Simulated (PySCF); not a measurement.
# CHAgO2: NMR shieldings, spin-spin couplings, relativistic core levels

Aim: compute the NMR shieldings, spin-spin couplings, relativistic core levels of CHAgO2 (`[O+]#[C-]->[Ag][OH]`).

Programs: PySCF 2.14.0, with routines of our own; each step states its level. All values are computed. Atoms count from 0.

### Step 1. The system as given

5 atoms, charge 0, multiplicity 1; geometry from: GFN2-xTB.

### Step 2. Relaxing the molecule at PBE0-D3(BJ)/def2-SVP

What the job is given:

```
{"job": {"xc": "PBE0", "basis": "def2-SVP", "d3": "d3bj", "grid": 1, "maxiter": 30, "shake": 0.03, "kind": "geom"}, "charge": 0, "multiplicity": 1}
Ag     0.071450    -0.030840    -0.036970
C     -0.116360     0.178540     1.812100
O     -0.231520     0.242020     2.927550
O      0.221070    -0.050940    -1.934680
H      0.130210    -0.449260    -2.830120
```

The run is started by

```bash
$ OMP_NUM_THREADS=1 python heavy_run.py task.json out
```

This one command runs all jobs of the session in turn.

Standard output:

```text
step   0  E = -335.73579509  max force = 0.034486
step   1  E = -335.73960995  max force = 0.010448
step   2  E = -335.74161256  max force = 0.016531
step   3  E = -335.74488760  max force = 0.020906
step   4  E = -335.74600606  max force = 0.010043
step   5  E = -335.74653977  max force = 0.005550
step   6  E = -335.74690244  max force = 0.003109
step   7  E = -335.74691784  max force = 0.001127
step   8  E = -335.74692632  max force = 0.001632
step   9  E = -335.74693301  max force = 0.002374
step  10  E = -335.74694483  max force = 0.001446
step  11  E = -335.74694856  max force = 0.000983
step  12  E = -335.74696156  max force = 0.000594
step  13  E = -335.74696322  max force = 0.000327
optimisation converged
```

It took 18 s on 1 thread of AMD EPYC 9R45, shared host; peak memory 0.32 GiB.

Relaxation path:

```
step  energy from step 0 (eV)  largest force component (eV/Å)
   0                   0.0000                          1.7733
   1                  -0.1038                          0.5373
   2                  -0.1583                          0.8501
   3                  -0.2474                          1.0750
   4                  -0.2779                          0.5164
   5                  -0.2924                          0.2854
   6                  -0.3022                          0.1599
   7                  -0.3027                          0.0580
   8                  -0.3029                          0.0839
   9                  -0.3031                          0.1221
  10                  -0.3034                          0.0744
  11                  -0.3035                          0.0505
  12                  -0.3039                          0.0305
  13                  -0.3039                          0.0168
```

Distances of close pairs at the start and the end, largest changes first:

```
  bond  before (Å)  after (Å)  change (Å)
Ag0–C1       1.870      1.963      +0.093
Ag0–O3       1.904      1.955      +0.051
 O3–H4       0.984      0.963      -0.021
 C1–O2       1.123      1.129      +0.006
```

The next job starts from the end point, and lists it.

```
                         at the end point                value
rotational constants (GHz, main isotopes)  686.7, 1.977, 1.972
                        dipole moment (D)                 3.89
```

### Step 3. NMR shieldings: PBE0/pcJ-1 Ag:dyall-v2z, spin–orbit

What the job is given:

```
{"job": {"kind": "hnmr", "xc": "PBE0", "basis": {"default": "pcJ-1", "Ag": "dyall-v2z"}, "rel": "so"}, "charge": 0, "multiplicity": 1}
Ag    -0.043069     0.108033    -0.169093
C     -0.041384     0.216179     1.791133
O     -0.028037     0.250893     2.919605
O     -0.072791     0.072284    -2.123283
H      0.260132    -0.757869    -2.480482
```

Method: PBE0/pcJ-1 Ag:dyall-v2z GIAO NMR shielding, X2C with spin-orbit coupling, screened-nuclear two-electron part, Gaussian nuclei, gas phase.

Standard output:

```text
spin-free SCF
coarse grid: 26224 points
cycle   1  E = -5503.9359928507  dE =  3.590e-01  |g| = 1.260e+00  |ddm| = 2.015e+00
cycle   2  E = -5498.5307754751  dE =  5.405e+00  |g| = 4.259e+00  |ddm| = 3.145e+00
cycle   3  E = -5503.9684642245  dE = -5.438e+00  |g| = 1.115e+00  |ddm| = 2.876e+00
cycle   4  E = -5504.1823759249  dE = -2.139e-01  |g| = 3.717e-01  |ddm| = 8.037e-01
cycle   5  E = -5504.2002724336  dE = -1.790e-02  |g| = 1.333e-01  |ddm| = 2.196e-01
cycle   6  E = -5504.2026782741  dE = -2.406e-03  |g| = 7.339e-02  |ddm| = 1.017e-01
cycle   7  E = -5504.2033500871  dE = -6.718e-04  |g| = 2.279e-02  |ddm| = 3.377e-02
cycle   8  E = -5504.2034475431  dE = -9.746e-05  |g| = 2.056e-03  |ddm| = 1.569e-02
cycle   9  E = -5504.2034483322  dE = -7.891e-07  |g| = 8.240e-04  |ddm| = 2.283e-03
final grid: 53440 points
cycle  10  E = -5504.2035594055  dE = -1.094e-06  |g| = 2.837e-03  |ddm| = 1.262e-03
cycle  11  E = -5504.2035577101  dE =  1.695e-06  |g| = 3.824e-03  |ddm| = 2.630e-03
cycle  12  E = -5504.2035595461  dE = -1.836e-06  |g| = 1.386e-03  |ddm| = 2.443e-03
cycle  13  E = -5504.2035598077  dE = -2.616e-07  |g| = 1.629e-04  |ddm| = 6.316e-04
cycle  14  E = -5504.2035598110  dE = -3.301e-09  |g| = 4.346e-05  |ddm| = 9.364e-05
converged SCF energy = -5504.2035598110
two-component SCF
cycle   1  E = -5503.7642401456  dE = -5.504e+03  |FDS-SDF| = 7.471e+01
cycle   2  E = -5504.7552400352  dE = -9.910e-01  |FDS-SDF| = 2.633e-01
cycle   3  E = -5504.7556190284  dE = -3.790e-04  |FDS-SDF| = 8.704e-03
cycle   4  E = -5504.7556271527  dE = -8.124e-06  |FDS-SDF| = 6.313e-03
cycle   5  E = -5504.7556295246  dE = -2.372e-06  |FDS-SDF| = 3.109e-03
cycle   6  E = -5504.7556309087  dE = -1.384e-06  |FDS-SDF| = 8.271e-04
cycle   7  E = -5504.7556311424  dE = -2.337e-07  |FDS-SDF| = 3.598e-04
cycle   8  E = -5504.7556311789  dE = -3.651e-08  |FDS-SDF| = 1.526e-04
cycle   9  E = -5504.7556311896  dE = -1.069e-08  |FDS-SDF| = 3.283e-05
converged, E = -5504.7556311896

Field gradients (au) and densities at the nuclei (bohr^-3)
atom        Vxx        Vyy        Vzz        centre      nuclear mean
  0 Ag     1.0994     1.6807    -2.7801     143624.422     140441.268
  1 C      0.3834     0.4077    -0.7911        126.744        126.742
  2 O      0.2075     0.2881    -0.4957        311.675        311.664
  3 O     -0.1777    -1.1742     1.3518        311.017        311.006
  4 H     -0.2288    -0.2521     0.4809          0.466          0.466
without picture change
  0 Ag                          -3.3453                    295806.925

Core orbital energies (eV)
atom   shell        mean    spread
  0 Ag 1s       -25376.691   0.000
  0 Ag 2s        -3759.743   0.000
  0 Ag 3s         -700.194   0.000
  0 Ag 4s         -102.133   0.000
  0 Ag 2p1/2     -3491.008   0.000
  0 Ag 2p3/2     -3316.062   0.002
  0 Ag 3p1/2      -593.077   0.000
  0 Ag 3p3/2      -561.822   0.044
  0 Ag 4p1/2       -67.886   0.000
  0 Ag 4p3/2       -62.686   0.214
  0 Ag 3d3/2      -372.717   0.064
  0 Ag 3d5/2      -366.527   0.087

vertical triplet (scalar unrestricted SCF): 4.079 eV

Shielding tensors (ppm)
atom      isotropic    diamagn.    paramagn.     s11        s22        s33       span
  0 Ag     3734.18     4380.36     -646.17    2829.74    2876.78    5496.03    2666.29
  1 C         3.66      248.92     -245.26    -137.85    -132.81     281.65     419.51
  2 O       -48.37      398.82     -447.19    -282.30    -263.86     401.04     683.33
  3 O       305.69      378.65      -72.96     186.32     340.92     389.84     203.51
  4 H        30.01       29.69        0.32      20.83      24.35      44.84      24.01
```

Run time: 44 s. Hardware: 1 thread of AMD EPYC 9R45, shared host; peak memory 1.3 GiB.

In short:

```
                       quantity       value
energy from spin-orbit coupling  -0.5521 Eh
```

### Step 4. Spin-spin couplings: PBE0/pcJ-1 Ag:dyall-v2z, spin–orbit

What the job is given:

```
{"job": {"kind": "hj", "xc": "PBE0", "basis": {"default": "pcJ-1", "Ag": "dyall-v2z"}, "rel": "so", "atoms": [0]}, "charge": 0, "multiplicity": 1}
Ag    -0.043069     0.108033    -0.169093
C     -0.041384     0.216179     1.791133
O     -0.028037     0.250893     2.919605
O     -0.072791     0.072284    -2.123283
H      0.260132    -0.757869    -2.480482
```

With the program's defaults for keys left out, this is: PBE0/pcJ-1 Ag:dyall-v2z indirect spin-spin coupling, X2C with spin-orbit coupling, screened-nuclear two-electron part, Gaussian nuclei, gas phase.

Standard output:

```text
spin-free SCF
coarse grid: 26224 points
cycle   1  E = -5503.9359928507  dE =  3.590e-01  |g| = 1.260e+00  |ddm| = 2.015e+00
cycle   2  E = -5498.5307754751  dE =  5.405e+00  |g| = 4.259e+00  |ddm| = 3.145e+00
cycle   3  E = -5503.9684642245  dE = -5.438e+00  |g| = 1.115e+00  |ddm| = 2.876e+00
cycle   4  E = -5504.1823759249  dE = -2.139e-01  |g| = 3.717e-01  |ddm| = 8.037e-01
cycle   5  E = -5504.2002724336  dE = -1.790e-02  |g| = 1.333e-01  |ddm| = 2.196e-01
cycle   6  E = -5504.2026782741  dE = -2.406e-03  |g| = 7.339e-02  |ddm| = 1.017e-01
cycle   7  E = -5504.2033500871  dE = -6.718e-04  |g| = 2.279e-02  |ddm| = 3.377e-02
cycle   8  E = -5504.2034475431  dE = -9.746e-05  |g| = 2.056e-03  |ddm| = 1.569e-02
cycle   9  E = -5504.2034483322  dE = -7.891e-07  |g| = 8.240e-04  |ddm| = 2.283e-03
final grid: 53440 points
cycle  10  E = -5504.2035594055  dE = -1.094e-06  |g| = 2.837e-03  |ddm| = 1.262e-03
cycle  11  E = -5504.2035577101  dE =  1.695e-06  |g| = 3.824e-03  |ddm| = 2.630e-03
cycle  12  E = -5504.2035595461  dE = -1.836e-06  |g| = 1.386e-03  |ddm| = 2.443e-03
cycle  13  E = -5504.2035598077  dE = -2.616e-07  |g| = 1.629e-04  |ddm| = 6.316e-04
cycle  14  E = -5504.2035598110  dE = -3.301e-09  |g| = 4.346e-05  |ddm| = 9.364e-05
converged SCF energy = -5504.2035598110
two-component SCF
cycle   1  E = -5503.7642401456  dE = -5.504e+03  |FDS-SDF| = 7.471e+01
cycle   2  E = -5504.7552400352  dE = -9.910e-01  |FDS-SDF| = 2.633e-01
cycle   3  E = -5504.7556190284  dE = -3.790e-04  |FDS-SDF| = 8.704e-03
cycle   4  E = -5504.7556271527  dE = -8.124e-06  |FDS-SDF| = 6.313e-03
cycle   5  E = -5504.7556295246  dE = -2.372e-06  |FDS-SDF| = 3.109e-03
cycle   6  E = -5504.7556309087  dE = -1.384e-06  |FDS-SDF| = 8.271e-04
cycle   7  E = -5504.7556311424  dE = -2.337e-07  |FDS-SDF| = 3.598e-04
cycle   8  E = -5504.7556311789  dE = -3.651e-08  |FDS-SDF| = 1.526e-04
cycle   9  E = -5504.7556311896  dE = -1.069e-08  |FDS-SDF| = 3.283e-05
converged, E = -5504.7556311896

Indirect spin-spin couplings
  i        j     bonds      J/Hz   K/1e19 T2/J   anisotropy/Hz
  0 107Ag   1  13C    1     -169.83     1382.43       -28.5
  0 107Ag   2  17O    2       23.97      361.83        19.0
  0 107Ag   3  17O    1       39.67      598.92       105.2
  0 107Ag   4   1H    2        5.17      -10.58       -31.2
```

It took 30 s on 1 thread of AMD EPYC 9R45, shared host; peak memory 0.84 GiB.

In short:

```
                       quantity       value
energy from spin-orbit coupling  -0.5521 Eh
```

### Step 5. Relativistic core levels: PBE0/pcJ-1 Ag:dyall-v2z, spin–orbit

What the job is given:

```
{"job": {"kind": "hxps", "xc": "PBE0", "basis": {"default": "pcJ-1", "Ag": "dyall-v2z"}, "rel": "so", "holes": [[0, "3d"]]}, "charge": 0, "multiplicity": 1}
Ag    -0.043069     0.108033    -0.169093
C     -0.041384     0.216179     1.791133
O     -0.028037     0.250893     2.919605
O     -0.072791     0.072284    -2.123283
H      0.260132    -0.757869    -2.480482
```

Method: PBE0/pcJ-1 Ag:dyall-v2z core ionisation, delta-SCF with one localised hole, X2C with spin-orbit coupling, screened-nuclear two-electron part, Gaussian nuclei, gas phase.

Standard output:

```text
spin-free SCF
coarse grid: 26224 points
cycle   1  E = -5503.9359928507  dE =  3.590e-01  |g| = 1.260e+00  |ddm| = 2.015e+00
cycle   2  E = -5498.5307754751  dE =  5.405e+00  |g| = 4.259e+00  |ddm| = 3.145e+00
cycle   3  E = -5503.9684642245  dE = -5.438e+00  |g| = 1.115e+00  |ddm| = 2.876e+00
cycle   4  E = -5504.1823759249  dE = -2.139e-01  |g| = 3.717e-01  |ddm| = 8.037e-01
cycle   5  E = -5504.2002724336  dE = -1.790e-02  |g| = 1.333e-01  |ddm| = 2.196e-01
cycle   6  E = -5504.2026782741  dE = -2.406e-03  |g| = 7.339e-02  |ddm| = 1.017e-01
cycle   7  E = -5504.2033500871  dE = -6.718e-04  |g| = 2.279e-02  |ddm| = 3.377e-02
cycle   8  E = -5504.2034475431  dE = -9.746e-05  |g| = 2.056e-03  |ddm| = 1.569e-02
cycle   9  E = -5504.2034483322  dE = -7.891e-07  |g| = 8.240e-04  |ddm| = 2.283e-03
final grid: 53440 points
cycle  10  E = -5504.2035594055  dE = -1.094e-06  |g| = 2.837e-03  |ddm| = 1.262e-03
cycle  11  E = -5504.2035577101  dE =  1.695e-06  |g| = 3.824e-03  |ddm| = 2.630e-03
cycle  12  E = -5504.2035595461  dE = -1.836e-06  |g| = 1.386e-03  |ddm| = 2.443e-03
cycle  13  E = -5504.2035598077  dE = -2.616e-07  |g| = 1.629e-04  |ddm| = 6.316e-04
cycle  14  E = -5504.2035598110  dE = -3.301e-09  |g| = 4.346e-05  |ddm| = 9.364e-05
converged SCF energy = -5504.2035598110
two-component SCF
cycle   1  E = -5503.7642401456  dE = -5.504e+03  |FDS-SDF| = 7.471e+01
cycle   2  E = -5504.7552400352  dE = -9.910e-01  |FDS-SDF| = 2.633e-01
cycle   3  E = -5504.7556190284  dE = -3.790e-04  |FDS-SDF| = 8.704e-03
cycle   4  E = -5504.7556271527  dE = -8.124e-06  |FDS-SDF| = 6.313e-03
cycle   5  E = -5504.7556295246  dE = -2.372e-06  |FDS-SDF| = 3.109e-03
cycle   6  E = -5504.7556309087  dE = -1.384e-06  |FDS-SDF| = 8.271e-04
cycle   7  E = -5504.7556311424  dE = -2.337e-07  |FDS-SDF| = 3.598e-04
cycle   8  E = -5504.7556311789  dE = -3.651e-08  |FDS-SDF| = 1.526e-04
cycle   9  E = -5504.7556311896  dE = -1.069e-08  |FDS-SDF| = 3.283e-05
converged, E = -5504.7556311896

Field gradients (au) and densities at the nuclei (bohr^-3)
atom        Vxx        Vyy        Vzz        centre      nuclear mean
  0 Ag     1.0994     1.6807    -2.7801     143624.422     140441.268
  1 C      0.3834     0.4077    -0.7911        126.744        126.742
  2 O      0.2075     0.2881    -0.4957        311.675        311.664
  3 O     -0.1777    -1.1742     1.3518        311.017        311.006
  4 H     -0.2288    -0.2521     0.4809          0.466          0.466
without picture change
  0 Ag                          -3.3453                    295806.925

Core orbital energies (eV)
atom   shell        mean    spread
  0 Ag 1s       -25376.691   0.000
  0 Ag 2s        -3759.743   0.000
  0 Ag 3s         -700.194   0.000
  0 Ag 4s         -102.133   0.000
  0 Ag 2p1/2     -3491.008   0.000
  0 Ag 2p3/2     -3316.062   0.002
  0 Ag 3p1/2      -593.077   0.000
  0 Ag 3p3/2      -561.822   0.044
  0 Ag 4p1/2       -67.886   0.000
  0 Ag 4p3/2       -62.686   0.214
  0 Ag 3d3/2      -372.717   0.064
  0 Ag 3d5/2      -366.527   0.087

hole in 3d5/2 of atom 0
cycle   1  E = -5490.3171088694  dE = -5.490e+03  |FDS-SDF| = 4.002e+00
cycle   2  E = -5490.1502137000  dE =  1.669e-01  |FDS-SDF| = 3.976e+00
cycle   3  E = -5490.9589425376  dE = -8.087e-01  |FDS-SDF| = 4.022e-01
cycle   4  E = -5490.9553284432  dE =  3.614e-03  |FDS-SDF| = 4.000e-01
cycle   5  E = -5490.9837015788  dE = -2.837e-02  |FDS-SDF| = 4.546e-02
cycle   6  E = -5490.9839648563  dE = -2.633e-04  |FDS-SDF| = 6.154e-03
cycle   7  E = -5490.9839690901  dE = -4.234e-06  |FDS-SDF| = 4.400e-03
cycle   8  E = -5490.9839724449  dE = -3.355e-06  |FDS-SDF| = 1.517e-03
cycle   9  E = -5490.9839728859  dE = -4.411e-07  |FDS-SDF| = 2.851e-04
cycle  10  E = -5490.9839729150  dE = -2.902e-08  |FDS-SDF| = 6.821e-05
converged, E = -5490.9839729150

Core binding energies (eV)
atom   line    delta-SCF   -orbital   splitting
  0 Ag 3d5/2     374.698     366.53      6.19
```

It took 23 s on 1 thread of AMD EPYC 9R45, shared host; peak memory 0.97 GiB.

From this job:

```
                       quantity       value
energy from spin-orbit coupling  -0.5521 Eh
```

(Continued in part 2 of 2.)
